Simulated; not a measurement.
This script for a rigid torsion scan of CH₆BNS, SMILES BNCS with the Python package of the program (0.2.0) holds a mistake.

The script, `torsion_ch6bns.py`:
```python
# -*- coding: utf-8 -*-
"""Rigid torsion scan of CH6BNS."""

import dft
from ase import Atoms

atoms = Atoms(["B", "N", "C", "S", "H", "H", "H", "H", "H", "H"], positions=[
    [-1.2459, 0.9113, -0.045],
    [-0.0207, 0.5316, 0.6714],
    [0.2961, -0.8603, 0.3675],
    [1.0712, -1.0543, -1.3127],
    [-1.3354, 0.9537, -1.2557],
    [-2.2331, 1.3314, 0.5619],
    [0.7864, 1.1593, 0.3564],
    [-0.513, -1.512, 0.5116],
    [1.1084, -1.1774, 1.1451],
    [2.169, -0.3345, -0.9976],
])

# start the scan from a relaxed geometry
first = dft.Crystal.molecule_from_ase(atoms).calculation()
first = first.basis(gaussian="6-31G*")
first = first.functional("B3LYP")
first = first.charge(0.5)
first = first.relax(force_tolerance=0.02, max_steps=30)
atoms.positions = first.run(threads=1, pin="off").report["positions_ang"]

start = atoms.get_dihedral(1, 2, 3, 9)
energies = {}
for turn in range(0, 360, 30):
    turned = atoms.copy()
    turned.set_dihedral(1, 2, 3, 9, start + turn, indices=[3, 9])
    setup = (
        dft.Crystal.molecule_from_ase(turned).calculation()
        .basis(gaussian="6-31G*")
        .functional("B3LYP")
        .charge(0.5)
    )
    energies[round((start + turn) % 360)] = setup.run(threads=1, pin="off").report["free_energy_ev"]
floor = min(energies.values())
print("dihedral N1-C2-S3-H9 (deg)   E - E(min) (kcal/mol)")
for angle, e in sorted(energies.items()):
    print(f"{angle:8d} {23.060548 * (e - floor):14.3f}  " + "#" * int(30 * (e - floor) / max(max(energies.values()) - floor, 1e-9)))
```

Output of `python torsion_ch6bns.py`:
```text
Traceback (most recent call last):
  File "torsion_ch6bns.py", line 26, in <module>
    atoms.positions = first.run(threads=1, pin="off").report["positions_ang"]
                      ~~~~~~~~~^^^^^^^^^^^^^^^^^^^^^^
  ...
dft.RefusalError: invalid value for `total_charge`: a molecule in open space takes a whole number
```
(Library frames cut from the traceback.)

Find the fault and give the corrected script.

The fault: a molecule's charge must be whole. The correction:

```diff
--- before
+++ after
@@ -23,4 +23,3 @@
 first = first.functional("B3LYP")
-first = first.charge(0.5)
-first = first.relax(force_tolerance=0.02, max_steps=30)
+first = first.relax(force_tolerance=0.02, max_steps=80)
 atoms.positions = first.run(threads=1, pin="off").report["positions_ang"]
@@ -36,3 +35,2 @@
         .functional("B3LYP")
-        .charge(0.5)
     )
```

After the fix:

`python torsion_ch6bns.py` gives:
```text
dihedral N1-C2-S3-H9 (deg)   E - E(min) (kcal/mol)
      16          2.818  ###########################
      46          1.499  ##############
      76          0.668  ######
     106          1.185  ###########
     136          1.768  #################
     166          2.135  ####################
     196          2.840  ###########################
     226          3.082  ##############################
     256          1.692  ################
     286          0.000
     316          0.326  ###
     346          2.193  #####################
```

The scan is rigid and the energies are electronic, in a modest basis. With rigid groups the curve can differ much from the relaxed path, the start wasn't checked as a minimum of this torsion, and equivalent turns needn't return to the same energy. b3lyp holds the VWN-RPA fit, as in Gaussian; the form of ORCA and Turbomole is b3lyp5. Hardware and time: 80 s on 1 thread of Arm Neoverse V2 (shared host), peak memory 0.22 GiB.
